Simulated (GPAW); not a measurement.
Crystal: GaSn.

```xyz
2
Lattice="0.0000 2.9029 3.0982 2.7293 0.0000 3.0982 2.7293 2.9029 0.0000" Properties=species:S:1:pos:R:3 pbc="T T T"
Ga    2.7293    2.9029    3.0982
Sn    0.0000    0.0000    0.0000
```

The cell was built by a generator and needn't be a form met in nature.

| Item | Value |
| --- | --- |
| Program | GPAW 26.7.0 |
| Task | relaxation of cell and atoms |
| Functional | revPBE |
| Potentials or basis | the program's PAW data sets (release 1.2.1) made for this functional |
| Cutoff | 600 eV |
| Basis | pw |
| k mesh | 8 × 8 × 8 |
| Occupations | fermi-dirac, width 0.05 eV |
| Spin | no spin polarisation |

At the start: pressure 2.1 GPa; volume 24.55 Å³/atom.

Question: How do energy, volume and symmetry change on relaxing?

Answer: Over 6 steps the energy falls by 62.3 meV/atom and the volume is 24.97 Å³/atom (+1.7 %); space group Fm-3m (No. 225, to 0.05 Å).

Step by step:
```csv
step,energy change (eV),largest force (eV/Å),pressure (GPa),volume (Å³)
1,0.0000,0.0000,2.09,49.09
2,-0.0242,0.0000,1.57,49.43
3,-0.1147,0.0000,-1.49,51.81
4,-0.1171,0.0000,-1.28,51.53
5,-0.1245,0.0000,0.09,49.85
6,-0.1246,0.0000,0.02,49.93
```

Final structure:
```
Ga Sn
1.0
     0.00000    2.92116    2.92530
     2.92176    0.00000    2.92530
     2.92176    2.92116    0.00000
Ga Sn
1 1
Direct
  0.50000 0.50000 0.50000
  0.00000 0.00000 0.00000
```

Caveat: the real-space grid changes only in steps as the cell moves.

Time and hardware: the revPBE cell relaxation behind this (2 atoms in its input) took 4.6 min on one thread of Arm Neoverse V1. The host was shared, so the time is rough.
